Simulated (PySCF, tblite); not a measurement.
# C5H10B2O: geometry, infrared bands and NMR shifts

What infrared bands and NMR shifts should C5H10B2O (`CC1=CCOBCB1`) show?

Computed with tblite 0.8.0 and PySCF 2.14.0, with density-fitted response routines of our own, on a single molecule in the gas phase. Atoms are numbered from 0 throughout.

**1. The molecule as given**

18 atoms, charge 0, multiplicity 1; geometry from: force field or distance geometry start.

Bonds of the start (Å): C0–C1 1.52, C1–C2 1.34, C2–C3 1.52, C3–O4 1.41, O4–B5 1.47, B5–C6 1.58, C6–B7 1.60, B7–C1 1.59, C0–H8 1.11, C0–H9 1.11, C0–H10 1.10, C2–H11 1.08, C3–H12 1.10, C3–H13 1.12, B5–H14 1.18, C6–H15 1.09, C6–H16 1.11, B7–H17 1.19.

**2. Relaxing the molecule with GFN2-xTB**

Job settings and geometry (Å):

```
{"job": {"kind": "relax", "xc": "GFN2-xTB", "basis": "xTB"}, "charge": 0, "multiplicity": 1}
C      2.493800    -0.178900    -0.144700
C      0.997400     0.045400    -0.004100
C      0.507600     1.275400    -0.197200
C     -0.930100     1.690400     0.074100
O     -1.830100     0.985700    -0.747000
B     -2.252400    -0.258900    -0.093100
C     -1.291900    -1.518500    -0.138100
B      0.135300    -1.182300     0.513000
H      2.900400     0.442300    -0.967600
H      2.706700    -1.238900    -0.377000
H      2.993100     0.095000     0.801600
H      1.165000     2.065000    -0.531000
H     -1.032200     2.765700    -0.139500
H     -1.145800     1.596400     1.173400
H     -3.230100    -0.267100     0.572600
H     -1.155900    -1.838900    -1.175800
H     -1.760700    -2.347800     0.437400
H      0.721000    -2.123600     0.931500
```

The run is started by

```bash
OMP_NUM_THREADS=1 python probes_run.py task.json out
```

This one command runs all jobs of the session in turn.

Log:

```text
step      E/eV     max force
  0    -606.75136    2.150
  1    -606.92494    1.348
  2    -607.03853    1.050
  3    -607.07791    0.652
  4    -607.10557    0.385
  5    -607.11506    0.340
  6    -607.14149    0.635
  7    -607.16872    0.765
  8    -607.19925    0.586
  9    -607.25682    0.805
 10    -607.33353    1.059
 11    -607.46684    1.682
 12    -607.60732    1.447
 13    -607.66475    0.631
 14    -607.69521    0.749
 15    -607.72530    0.671
 16    -607.77531    0.460
 17    -607.79043    0.359
 18    -607.80846    0.277
 19    -607.81804    0.215
 20    -607.83242    0.283
 21    -607.84505    0.314
 22    -607.85401    0.259
 23    -607.85928    0.191
 24    -607.86426    0.158
 25    -607.86923    0.185
 26    -607.87355    0.187
 27    -607.87692    0.131
 28    -607.87991    0.159
 29    -607.88313    0.153
 30    -607.88626    0.157
 31    -607.88837    0.124
 32    -607.89052    0.119
 33    -607.89338    0.143
 34    -607.89721    0.170
 35    -607.90142    0.182
 36    -607.90537    0.162
 37    -607.90936    0.186
 38    -607.91421    0.183
 39    -607.92014    0.214
 40    -607.92627    0.183
 41    -607.93161    0.140
 42    -607.93598    0.132
 43    -607.93948    0.128
 44    -607.94240    0.139
 45    -607.94494    0.114
 46    -607.94683    0.096
 47    -607.94837    0.154
 48    -607.94987    0.116
 49    -607.95228    0.088
 50    -607.95383    0.105
 51    -607.95633    0.132
 52    -607.95814    0.107
 53    -607.95974    0.101
 54    -607.96122    0.110
 55    -607.96305    0.098
 56    -607.96482    0.102
 57    -607.96646    0.106
 58    -607.96840    0.149
 59    -607.97123    0.171
 60    -607.97501    0.174
 61    -607.97923    0.184
 62    -607.98282    0.134
 63    -607.98571    0.108
 64    -607.98787    0.144
 65    -607.99011    0.124
 66    -607.99236    0.110
 67    -607.99496    0.114
 68    -607.99666    0.110
 69    -607.99859    0.113
 70    -608.00068    0.122
 71    -608.00297    0.125
 72    -608.00545    0.144
 73    -608.00839    0.174
 74    -608.01277    0.153
 75    -608.01908    0.196
 76    -608.02742    0.228
 77    -608.03494    0.206
 78    -608.04282    0.201
 79    -608.04915    0.254
 80    -608.05589    0.217
 81    -608.06108    0.170
 82    -608.06495    0.130
 83    -608.06885    0.169
 84    -608.07244    0.194
 85    -608.07665    0.171
 86    -608.08263    0.305
 87    -608.08832    0.162
 88    -608.09379    0.182
 89    -608.10010    0.193
 90    -608.10328    0.195
 91    -608.10572    0.183
 92    -608.10790    0.119
 93    -608.11024    0.108
 94    -608.11259    0.102
 95    -608.11394    0.108
 96    -608.11516    0.086
 97    -608.11621    0.061
 98    -608.11663    0.042
 99    -608.11692    0.041
100    -608.11720    0.042
101    -608.11759    0.038
102    -608.11794    0.041
103    -608.11818    0.031
104    -608.11834    0.027
105    -608.11843    0.026
106    -608.11853    0.021
107    -608.11863    0.022
108    -608.11874    0.026
109    -608.11883    0.019
110    -608.11890    0.020
111    -608.11895    0.016
112    -608.11899    0.013
113    -608.11902    0.012
114    -608.11905    0.013
115    -608.11909    0.014
116    -608.11913    0.016
117    -608.11917    0.017
118    -608.11921    0.015
119    -608.11924    0.013
120    -608.11927    0.012
121    -608.11931    0.011
122    -608.11933    0.013
123    -608.11937    0.018
124    -608.11941    0.018
125    -608.11946    0.016
126    -608.11951    0.015
127    -608.11954    0.012
128    -608.11957    0.013
129    -608.11960    0.015
130    -608.11966    0.022
131    -608.11973    0.021
132    -608.11981    0.018
133    -608.11989    0.023
134    -608.11998    0.023
135    -608.12007    0.023
136    -608.12014    0.018
137    -608.12018    0.014
138    -608.12020    0.012
139    -608.12023    0.011
140    -608.12025    0.012
141    -608.12027    0.011
142    -608.12029    0.010
```

Hardware: 1 thread of Arm Neoverse N1, shared host.

The steps of the relaxation: (not every step is listed)

| step | energy from step 0 (eV) | largest force (eV/Å) |
| --- | --- | --- |
| 0 | 0.0000 | 2.1502 |
| 1 | -0.1736 | 1.3482 |
| 2 | -0.2872 | 1.0502 |
| 3 | -0.3265 | 0.6524 |
| 4 | -0.3542 | 0.3851 |
| 5 | -0.3637 | 0.3400 |
| 6 | -0.3901 | 0.6353 |
| 7 | -0.4174 | 0.7649 |
| 8 | -0.4479 | 0.5864 |
| 20 | -1.0811 | 0.2831 |
| 32 | -1.1392 | 0.1190 |
| 44 | -1.1910 | 0.1393 |
| 56 | -1.2135 | 0.1022 |
| 68 | -1.2453 | 0.1098 |
| 80 | -1.3045 | 0.2167 |
| 92 | -1.3565 | 0.1187 |
| 104 | -1.3670 | 0.0270 |
| 116 | -1.3678 | 0.0158 |
| 128 | -1.3682 | 0.0127 |
| 137 | -1.3688 | 0.0145 |
| 138 | -1.3688 | 0.0120 |
| 139 | -1.3689 | 0.0112 |
| 140 | -1.3689 | 0.0123 |
| 141 | -1.3689 | 0.0110 |
| 142 | -1.3689 | 0.0098 |

Distances of close pairs at the start and the end, largest changes first:

| bond | before (Å) | after (Å) | change (Å) |
| --- | --- | --- | --- |
| O4–B5 | 1.468 | 1.325 | -0.143 |
| C6–B7 | 1.604 | 1.558 | -0.046 |
| C1–B7 | 1.587 | 1.558 | -0.029 |
| C3–H13 | 1.124 | 1.096 | -0.028 |
| C6–H16 | 1.113 | 1.087 | -0.026 |
| C0–H8 | 1.108 | 1.089 | -0.020 |
| C2–C3 | 1.521 | 1.501 | -0.020 |
| C0–H9 | 1.106 | 1.089 | -0.017 |

The end geometry stands in the next job.

**3. Harmonic vibrations with GFN2-xTB**

Job settings and geometry (Å):

```
{"job": {"kind": "ir", "xc": "GFN2-xTB", "basis": "xTB"}, "charge": 0, "multiplicity": 1}
C      2.495114    -0.211296     0.073550
C      1.000317    -0.029947    -0.000996
C      0.518778     1.214208    -0.126440
C     -0.920457     1.634679    -0.200786
O     -1.818873     0.969950     0.668966
B     -2.072022    -0.329953     0.641851
C     -1.346333    -1.305306    -0.399152
B      0.121157    -1.309646     0.124036
H      3.026924     0.729956    -0.054946
H      2.823740    -0.908672    -0.695712
H      2.766396    -0.639107     1.037404
H      1.207401     2.052296    -0.174497
H     -1.273438     1.498850    -1.235310
H     -0.999784     2.699681     0.045202
H     -2.852262    -0.701907     1.433805
H     -1.430437    -0.826009    -1.376474
H     -1.813542    -2.284838    -0.451542
H      0.558562    -2.246622     0.679382
```

Log:

```text
mode    cm-1     km/mol
  1      90.7      0.33
  2     126.3      0.82
  3     180.5      0.73
  4     246.4      4.23
  5     269.5      0.74
  6     296.4      0.37
  7     348.0      0.13
  8     362.9      4.94
  9     425.2      4.82
 10     523.9      7.74
 11     651.4      6.29
 12     677.0      4.30
 13     733.7      6.85
 14     758.4     59.87
 15     810.6     19.56
 16     845.7     18.05
 17     877.7     11.56
 18     917.4     72.87
 19     952.7     11.76
 20     968.3      6.73
 21    1003.3      4.93
 22    1026.4     28.77
 23    1027.0     10.22
 24    1064.2    212.65
 25    1100.0     95.33
 26    1122.2     40.95
 27    1134.1      9.90
 28    1211.1      6.28
 29    1221.9     41.03
 30    1291.5    120.78
 31    1337.2      9.67
 32    1363.2    106.09
 33    1400.6      2.04
 34    1449.0      5.24
 35    1477.3      0.16
 36    1480.9      4.17
 37    1491.9      4.60
 38    1654.2     16.43
 39    2607.9    146.69
 40    2617.4    196.60
 41    2840.9     32.27
 42    2931.8     29.94
 43    2960.4     24.78
 44    3006.6     31.10
 45    3007.7     31.01
 46    3016.6     68.98
 47    3022.6     28.10
 48    3030.3     60.66
```

Hardware: 1 thread of Arm Neoverse N1, shared host.

The strongest bands and the atoms that carry them (share of the mass-weighted mode):

| cm⁻¹ | km/mol | atoms |
| --- | --- | --- |
| 917 | 72.9 | C6 15 %, B7 13 %, H14 11 %, H15 11 % |
| 1064 | 212.7 | H14 35 %, B5 11 % |
| 1100 | 95.3 | B7 18 %, C6 17 %, H16 14 % |
| 1292 | 120.8 | B5 32 %, H13 29 %, O4 15 %, C3 13 % |
| 1363 | 106.1 | H13 35 %, O4 18 %, B5 17 % |
| 2608 | 146.7 | H17 86 % |
| 2617 | 196.6 | H14 86 % |
| 3017 | 69.0 | H8 79 % |

**4. Nuclear shieldings: PBE0/pcSseg-1**

The job, as its differences from that of step 3:

```diff
@@ -1,2 +1,2 @@
-{"job": {"kind": "ir", "xc": "GFN2-xTB", "basis": "xTB"}, "charge": 0, "multiplicity": 1}
+{"job": {"kind": "nmr", "xc": "PBE0", "basis": "pcSseg-1"}, "charge": 0, "multiplicity": 1}
 C      2.495114    -0.211296     0.073550
```

With the program's defaults for keys left out, this is: GIAO PBE0/pcSseg-1 NMR shielding, non-relativistic, gas phase.

Log:

```text
coarse grid: 14888 points
cycle   1  E = -320.9149311441  dE =  1.025e+00  |g| = 6.539e-01  |ddm| = 3.722e+00
cycle   2  E = -320.8378516521  dE =  7.708e-02  |g| = 9.232e-01  |ddm| = 1.300e+00
cycle   3  E = -321.0051919690  dE = -1.673e-01  |g| = 1.314e-01  |ddm| = 8.363e-01
cycle   4  E = -321.0085175205  dE = -3.326e-03  |g| = 3.821e-02  |ddm| = 1.203e-01
cycle   5  E = -321.0088549065  dE = -3.374e-04  |g| = 6.940e-03  |ddm| = 3.745e-02
cycle   6  E = -321.0088629564  dE = -8.050e-06  |g| = 4.195e-03  |ddm| = 1.016e-02
cycle   7  E = -321.0088674536  dE = -4.497e-06  |g| = 7.658e-04  |ddm| = 4.120e-03
final grid: 143384 points
cycle   8  E = -321.0649114647  dE = -4.781e-05  |g| = 1.211e-02  |ddm| = 3.599e-02
cycle   9  E = -321.0648789845  dE =  3.248e-05  |g| = 1.804e-02  |ddm| = 2.155e-02
cycle  10  E = -321.0649423119  dE = -6.333e-05  |g| = 1.987e-03  |ddm| = 1.320e-02
cycle  11  E = -321.0649431812  dE = -8.693e-07  |g| = 2.195e-04  |ddm| = 1.873e-03
cycle  12  E = -321.0649431887  dE = -7.553e-09  |g| = 1.246e-04  |ddm| = 3.151e-04
cycle  13  E = -321.0649431923  dE = -3.530e-09  |g| = 4.960e-05  |ddm| = 1.482e-04
cycle  14  E = -321.0649431929  dE = -6.278e-10  |g| = 9.726e-06  |ddm| = 4.802e-05
converged SCF energy = -321.0649431929

GIAO shielding tensors (ppm)
atom      isotropic    diamagn.    paramagn.     s11        s22        s33       span
  0 C      156.929     246.148     -89.219    135.011    152.322    183.453     48.442
  1 C       30.032     260.414    -230.381    -86.342      1.539    174.900    261.242
  2 C       34.437     258.307    -223.870    -72.539     45.367    130.483    203.023
  3 C      116.156     246.106    -129.949     93.678    101.663    153.128     59.451
  4 O      108.224     393.172    -284.948    -71.990     43.589    353.074    425.064
  5 B       55.173     194.506    -139.333     11.330     51.325    102.863     91.533
  6 C      143.545     259.065    -115.521     74.082    160.461    196.091    122.009
  7 B       29.500     192.973    -163.474    -36.757      2.377    122.878    159.635
  8 H       29.925      29.834       0.091     26.258     29.415     34.103      7.845
  9 H       29.421      28.949       0.472     25.873     27.770     34.619      8.746
 10 H       29.201      28.907       0.294     25.826     27.239     34.538      8.712
 11 H       24.780      33.797      -9.017     22.477     23.344     28.519      6.042
 12 H       26.690      30.531      -3.841     23.718     25.753     30.600      6.882
 13 H       26.566      28.818      -2.251     21.851     27.181     30.667      8.816
 14 H       26.364      29.524      -3.159     24.458     25.671     28.965      4.508
 15 H       30.036      33.946      -3.910     26.269     29.097     34.741      8.472
 16 H       28.471      30.840      -2.369     26.366     27.287     31.759      5.392
 17 H       24.559      31.580      -7.020     19.713     25.329     28.637      8.924
```

It took 49 s on 1 thread of Arm Neoverse N1, shared host; peak memory 0.84 GiB.

Shifts follow as δ = σ(reference) − σ, with reference shieldings (ppm) from runs at the same level and on the same kind of geometry: 1H TMS 31.72, 13C TMS 186.9, 17O H2O 336.1, 11B BF3·OEt2 100.1. The references are single molecules in the gas phase, so shifts against H2O, NH3, PH3, H3PO4 or CFCl3 are not on the usual liquid scales and can be off by tens of ppm. Atoms listed in one row are averaged.

| atoms | environment | σ (ppm) | δ (ppm) | δ scaled to CDCl3 |
| --- | --- | --- | --- | --- |
| C1 | fully substituted alkene carbon | 30.0 | 156.9 | 151.2 |
| C2 | alkene CH | 34.4 | 152.5 | 146.9 |
| C3 | allylic sp3 CH2 bonded to O | 116.2 | 70.8 | 67.2 |
| C6 | sp3 CH2 bonded to 2 B | 143.5 | 43.4 | 40.4 |
| C0 | allylic methyl carbon | 156.9 | 30.0 | 27.4 |
| H17 | hydrogen on a boron bonded to 2 C, in a 7-membered ring | 24.56 | 7.16 | – |
| H11 | hydrogen on an alkene CH | 24.78 | 6.94 | 6.65 |
| H14 | hydrogen on a boron bonded to C, O, in a 7-membered ring | 26.36 | 5.35 | – |
| H12, H13 | hydrogen on an allylic sp3 CH2 bonded to O | 26.63 | 5.09 | 4.90 |
| H15, H16 | hydrogen on an sp3 CH2 bonded to 2 B | 29.25 | 2.46 | 2.43 |
| H8, H9, H10 | hydrogen on an allylic methyl carbon | 29.52 | 2.20 | 2.18 |
| O4 | oxygen bonded to C, B, in a 7-membered ring | 108.2 | 227.9 | – |
| B7 | boron bonded to 2 C, H, in a 7-membered ring | 29.5 | 70.6 | – |
| B5 | boron bonded to C, O, H, in a 7-membered ring | 55.2 | 44.9 | – |

The scaled column applies a straight-line fit of computed shieldings to shifts measured in CDCl3 (root-mean-square error 0.16 ppm for H, 1.9 ppm for C).

Charges from the same density, by scheme (e):

| atoms | Mulliken | IAO | Hirshfeld | ESP fit |
| --- | --- | --- | --- | --- |
| C0 | -0.18 | -0.41 | -0.12 | -0.55 |
| C1 | -0.44 | -0.11 | -0.06 | 0.00 |
| C2 | -0.16 | -0.14 | -0.04 | -0.24 |
| C3 | 0.12 | -0.07 | 0.02 | 0.18 |
| O4 | -0.46 | -0.35 | -0.15 | -0.47 |
| B5 | 0.37 | 0.28 | 0.19 | 0.61 |
| C6 | -0.63 | -0.56 | -0.22 | -0.79 |
| B7 | 0.38 | 0.14 | 0.14 | 0.46 |

Mayer bond orders: C0–C1 1.07, C1–C2 1.82, C2–C3 1.06, C3–O4 0.88, O4–B5 1.26, B5–C6 0.93, C6–B7 1.04, B7–C1 0.96.

Ring of atoms C1, C2, C3, O4, B5, C6, B7: NICS(0) 0.0, NICS(1) -2.3, NICS(1)zz -0.1 ppm (means of both faces; NICS(1) differs between them: -4.5 and -0.2).

The two faces differ (NICS(1)zz -3.9 and 3.6 ppm).

**5. What came out**

```
                                                              quantity                                   value
                             strongest single infrared mode (GFN2-xTB)                   1064 cm⁻¹, 213 km/mol
                                          zero-point energy (GFN2-xTB)                           90.0 kcal/mol
                                13C shifts against TMS (PBE0/pcSseg-1)      156.9, 152.5, 70.8, 43.4, 30.0 ppm
1H shifts against TMS (PBE0/pcSseg-1, means over atoms taken as alike)  7.16, 6.94, 5.35, 5.09, 2.46, 2.20 ppm
                                17O shifts against H2O (PBE0/pcSseg-1)                               227.9 ppm
                           11B shifts against BF3·OEt2 (PBE0/pcSseg-1)                          70.6, 44.9 ppm
```

**Reading.** The optimisation took 142 steps and gained 1.369 eV; among the close pairs (by a distance rule), O4–B5 changed most, from 1.468 to 1.325 Å. No mode is imaginary among the 48: a minimum at this level. The strongest single mode, at 1064 cm⁻¹, is spread over many atoms; the largest shares are those of H14, B5. Unscaled tight-binding wavenumbers are off by several per cent, some by more. Its intensities can rank the bands wrongly. At PBE0/pcSseg-1: Shielding is most anisotropic at O4 (span 425 ppm, paramagnetic term -285 ppm).
